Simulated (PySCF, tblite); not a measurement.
# Al₂ClH₅MoO₈, a small molecule taken as a stand-in for a surface group (alumina dimer): infrared bands, NMR shifts, core binding energies and electronic excitations, part 2 of 2

tblite 0.8.0 and PySCF 2.14.0. Atoms count from 0, parts from 1.

## Step 6: TDDFT and polarisability: B3LYP/def2-SVP

Job settings and geometry (Å):

```
{"job": {"kind": "uv", "xc": "B3LYP", "basis": "def2-SVP", "nstates": 6, "ntriplets": 2, "ip": false}, "charge": 0, "multiplicity": 1}
O     -0.176279    -3.102648    -0.949327
Al    -0.208448    -1.627918    -0.252203
O     -1.431802    -1.037640     0.713016
O      0.218501    -0.186173    -1.305045
Al     1.327377     0.519725    -0.045984
O      2.706498     1.194014    -0.581828
O      0.365153     1.432068     1.037345
Mo    -1.331123     1.780202     0.764326
O     -2.461526     1.366654     1.871762
O     -1.778359     1.561759    -0.806838
Cl    -1.366570     3.960315     0.948003
O      1.355201    -1.163541     0.626426
H      0.111938    -3.725243    -1.595179
H     -2.262609    -1.162332     1.156512
H     -0.444615     0.311490    -1.798681
H      3.469987     1.509293    -1.033918
H      1.906676    -1.630025     1.251613
```

With the program's defaults for keys left out, this is: TDDFT B3LYP/def2-SVP, vertical, gas phase, core orbitals frozen in the response.

Output:

```text
coarse grid: 80992 points
cycle   1  E = -1616.9773853516  dE = -5.537e+00  |g| = 2.293e+00  |ddm| = 5.212e+00
cycle   2  E = -1611.6078978919  dE =  5.369e+00  |g| = 5.495e+00  |ddm| = 5.668e+00
cycle   3  E = -1617.4441839044  dE = -5.836e+00  |g| = 1.531e+00  |ddm| = 4.668e+00
cycle   4  E = -1617.9256696547  dE = -4.815e-01  |g| = 3.775e-01  |ddm| = 1.393e+00
cycle   5  E = -1617.9373194244  dE = -1.165e-02  |g| = 2.739e-01  |ddm| = 4.662e-01
cycle   6  E = -1617.9512791943  dE = -1.396e-02  |g| = 8.497e-02  |ddm| = 2.424e-01
cycle   7  E = -1617.9526153870  dE = -1.336e-03  |g| = 3.073e-02  |ddm| = 7.277e-02
cycle   8  E = -1617.9527102064  dE = -9.482e-05  |g| = 2.189e-02  |ddm| = 2.647e-02
cycle   9  E = -1617.9527980412  dE = -8.783e-05  |g| = 5.914e-03  |ddm| = 1.504e-02
cycle  10  E = -1617.9528039502  dE = -5.909e-06  |g| = 1.778e-03  |ddm| = 4.854e-03
final grid: 166456 points
cycle  11  E = -1617.9527593491  dE =  1.559e-06  |g| = 3.453e-03  |ddm| = 4.970e-03
cycle  12  E = -1617.9527494868  dE =  9.862e-06  |g| = 7.806e-03  |ddm| = 8.410e-03
cycle  13  E = -1617.9527611349  dE = -1.165e-05  |g| = 1.838e-03  |ddm| = 6.131e-03
cycle  14  E = -1617.9527617676  dE = -6.327e-07  |g| = 2.658e-04  |ddm| = 1.279e-03
cycle  15  E = -1617.9527617807  dE = -1.309e-08  |g| = 4.418e-05  |ddm| = 2.014e-04
cycle  16  E = -1617.9527617811  dE = -4.056e-10  |g| = 8.672e-06  |ddm| = 4.580e-05
converged SCF energy = -1617.9527617811

Static polarisability (au): isotropic 93.317, principal 75.550 91.454 112.947

Singlet excitations
state   eV       nm        f      main configurations
  1   4.8470    255.8   0.00125   H->L 0.79, H-2->L 0.12
  2   5.0520    245.4   0.00650   H-1->L 0.48, H-2->L 0.23
  3   5.1571    240.4   0.00025   H-2->L 0.35, H->L+1 0.21, H->L 0.11
  4   5.2881    234.5   0.01432   H->L+1 0.24, H-2->L+1 0.19, H-1->L 0.17
  5   5.3915    230.0   0.00334   H-7->L 0.20, H-3->L 0.18, H-1->L 0.17
  6   5.7061    217.3   0.00694   H-4->L 0.36, H-7->L+1 0.15, H-3->L+1 0.12

Triplet excitations (Tamm-Dancoff, eV): 4.4683 4.6350
```

Wall time 90 s (1 thread of Intel Xeon Platinum 8559C, shared host); peak memory 1.2 GiB.

Frontier orbitals and where they lie:

| orbital | eV | atoms |
| --- | --- | --- |
| HOMO−3 | -8.60 | O0 30 %, O2 29 %, Cl10 10 % |
| HOMO−2 | -8.54 | Cl10 33 %, O9 25 %, O8 22 % |
| HOMO−1 | -8.36 | Cl10 38 %, O9 22 %, O8 20 % |
| HOMO | -8.24 | Cl10 40 %, O8 31 %, O9 20 % |
| LUMO | -2.04 | Mo7 65 %, O6 10 %, O9 9 % |
| LUMO+1 | -1.49 | Mo7 61 %, O9 15 %, O8 15 % |
| LUMO+2 | -0.59 | Mo7 59 %, Cl10 16 %, O8 7 % |

With each of the 6 states as a Gaussian band of 0.4 eV half-width at 1/e, the curve within the window shown has maxima at 234 nm (ε 1,000) L/(mol cm). Beyond the last state computed it falls off for lack of states. The curve at chosen wavelengths:

(nm, ε (L/mol/cm)): (206, 197), (209, 285), (213, 423), (216, 536), (220, 689), (223, 798), (226, 892), (230, 980), (233, 1009), (237, 993), (240, 943), (243, 867), (247, 739), (250, 635), (254, 498), (257, 404), (260, 321), (264, 229), (267, 174), (271, 118), (274, 86), (277, 62), (281, 39), (284, 28), (288, 17), (291, 11)

Ground-state properties from the same run:

| property | computed |
| --- | --- |
| dipole moment (D) | 6.67 |
| polarisability (Å³) | 13.83 |
| HOMO–LUMO gap (eV) | 6.20 |
| −ε(HOMO) (eV) | 8.24 |

## Step 7: Excited states and response: LDA/3-21G

Settings changed since step 6:

```diff
@@ -1,2 +1,2 @@
-{"job": {"kind": "uv", "xc": "B3LYP", "basis": "def2-SVP", "nstates": 6, "ntriplets": 2, "ip": false}, "charge": 0, "multiplicity": 1}
+{"job": {"kind": "uv", "xc": "LDA", "basis": "3-21G", "nstates": 10, "ntriplets": 4, "tda": true, "scf": {"level_shift": 0.1}}, "charge": 0, "multiplicity": 1}
 O     -0.176279    -3.102648    -0.949327
```

With the program's defaults for keys left out, this is: TDA LDA/3-21G, vertical, gas phase, core orbitals frozen in the response.

Output:

```text
final grid: 166456 points
cycle   1  E = -5487.1825898751  dE = -3.274e+00  |g| = 2.795e+00  |ddm| = 4.467e+00
cycle   2  E = -5474.0701631120  dE =  1.311e+01  |g| = 6.859e+00  |ddm| = 7.985e+00
cycle   3  E = -5487.3434048619  dE = -1.327e+01  |g| = 2.910e+00  |ddm| = 6.151e+00
cycle   4  E = -5488.8665013582  dE = -1.523e+00  |g| = 1.057e+00  |ddm| = 2.600e+00
cycle   5  E = -5488.9874702123  dE = -1.210e-01  |g| = 6.235e-01  |ddm| = 8.232e-01
cycle   6  E = -5489.0435010964  dE = -5.603e-02  |g| = 3.220e-01  |ddm| = 4.374e-01
cycle   7  E = -5489.0564477100  dE = -1.295e-02  |g| = 1.938e-01  |ddm| = 2.667e-01
cycle   8  E = -5489.0616313211  dE = -5.184e-03  |g| = 1.017e-01  |ddm| = 1.371e-01
cycle   9  E = -5489.0630041373  dE = -1.373e-03  |g| = 4.752e-02  |ddm| = 4.462e-02
cycle  10  E = -5489.0633722712  dE = -3.681e-04  |g| = 2.122e-02  |ddm| = 3.732e-02
cycle  11  E = -5489.0634522648  dE = -7.999e-05  |g| = 6.699e-03  |ddm| = 1.436e-02
cycle  12  E = -5489.0634628257  dE = -1.056e-05  |g| = 2.452e-03  |ddm| = 5.771e-03
cycle  13  E = -5489.0634639460  dE = -1.120e-06  |g| = 1.170e-03  |ddm| = 2.145e-03
cycle  14  E = -5489.0634642435  dE = -2.975e-07  |g| = 2.569e-04  |ddm| = 1.115e-03
cycle  15  E = -5489.0634642505  dE = -7.030e-09  |g| = 1.883e-04  |ddm| = 2.848e-04
cycle  16  E = -5489.0634642564  dE = -5.868e-09  |g| = 9.401e-05  |ddm| = 1.247e-04
cycle  17  E = -5489.0634642579  dE = -1.559e-09  |g| = 5.200e-05  |ddm| = 6.764e-05
cycle  18  E = -5489.0634642586  dE = -6.567e-10  |g| = 1.216e-05  |ddm| = 5.445e-05
level shift removed, Fock matrix diagonalised once more
converged SCF energy = -5489.0634642586

Static polarisability (au): isotropic 94.354, principal 69.909 90.105 123.049

Singlet excitations
state   eV       nm        f      main configurations
  1   3.6600    338.8   0.00114   H->L 1.00
  2   3.9059    317.4   0.00326   H-1->L 0.85
  3   3.9765    311.8   0.00095   H-2->L 0.54, H-4->L 0.28, H-3->L 0.17
  4   4.0401    306.9   0.00733   H-3->L 0.67, H-4->L 0.17
  5   4.0929    302.9   0.00047   H->L+1 0.99
  6   4.1471    299.0   0.00055   H-4->L 0.42, H-2->L 0.31, H-5->L 0.10
  7   4.2893    289.1   0.00567   H-5->L 0.55, H-6->L 0.12, H-1->L+1 0.09
  8   4.3260    286.6   0.00053   H-6->L 0.80, H-5->L 0.11
  9   4.3524    284.9   0.00144   H-1->L+1 0.63, H-3->L+1 0.23
 10   4.4176    280.7   0.00112   H-3->L+1 0.66, H-1->L+1 0.13

Triplet excitations (Tamm-Dancoff, eV): 3.6434 3.7594 3.8222 3.9087
```

Wall time 30 s (1 thread of Intel Xeon Platinum 8559C, shared host); peak memory 0.78 GiB.

In short: HOMO -6.70 eV, LUMO -3.05 eV; lowest singlet 3.66 eV.

## Step 8: Run by run: electronic excitations

Excitations and ground-state properties, with basis size and wall time:

| run | lowest singlet (eV) | brightest (eV) | f | gap (eV) | α (Å³) | μ (D) | functions | time |
| --- | --- | --- | --- | --- | --- | --- | --- | --- |
| B3LYP/def2-SVP | 4.85 | 5.29 | 0.014 | 6.20 | 13.83 | 6.67 | 222 | 90 s |
| LDA/3-21G | 3.66 | 4.04 | 0.007 | 3.65 | 13.98 | 7.69 | 157 | 30 s |

## Step 9: What came out

What follows sums up all 2 parts.

| quantity | value |
| --- | --- |
| strongest single infrared mode (GFN2-xTB) | 438 cm⁻¹ |
| ¹H shifts against TMS (PBE0/def2-SVP+pcSseg-1) | 4.42, 2.45, 2.43, 1.90, 1.58 ppm |
| ¹⁷O shifts against H2O (PBE0/def2-SVP+pcSseg-1) | 963.5, 901.9, 416.1, 60.0, 31.2, 29.7, -0.5, -2.4 ppm |
| ²⁷Al shifts against AlH4- (PBE0/def2-SVP+pcSseg-1) | -33.5, -36.1 ppm |
| ³⁵Cl shifts against HCl (PBE0/def2-SVP+pcSseg-1) | 254 ppm |
| O1s binding energies, SCAN/pcX-2 (standing for 1 of 8 atoms) | O3 539.65 eV |
| Al2p binding energies, SCAN/pcX-2 (standing for 1 of 2 atoms) | Al4 81.41 eV |
| lowest singlet (B3LYP/def2-SVP) | 4.85 eV (256 nm), f = 0.001 |
| brightest single state of those computed | state 4, 5.29 eV, f = 0.014 |
| lowest triplet | 4.47 eV |
| range of the lowest singlet | 3.66 to 4.85 eV |

What this shows: No mode is imaginary at GFN2-xTB; the softest lies at 45 cm⁻¹. At PBE0/def2-SVP+pcSseg-1: The largest span, 1005 ppm, is at O9, where the paramagnetic term is -969 ppm. The lowest singlet, at 4.85 eV, is HOMO→LUMO 0.79, HOMO−2→LUMO 0.12 and is weak; of the 6 states computed, the strongest absorption comes from state 4 at 5.29 eV. The lowest triplet lies 0.38 eV below the lowest singlet (triplets in Tamm-Dancoff, singlets in full TDDFT). The lowest singlet runs from 3.66 eV (LDA/3-21G) to 4.85 eV (B3LYP/def2-SVP), while the orbital gap spans 3.65 to 6.20 eV. The lowest state need not be the same one in every run. The runs solved for a few states only, so the brightest column depends on that window. Tight-binding geometries are rough for metal atoms; that holds for every run here that uses one unrelaxed. Spin-orbit coupling is left out, which matters for shieldings and couplings at and beside the heavy atoms. A capped cluster stands for the solid here, so long-range fields and strain are missing, and bands or shifts of the capping hydrogens have no counterpart in it.
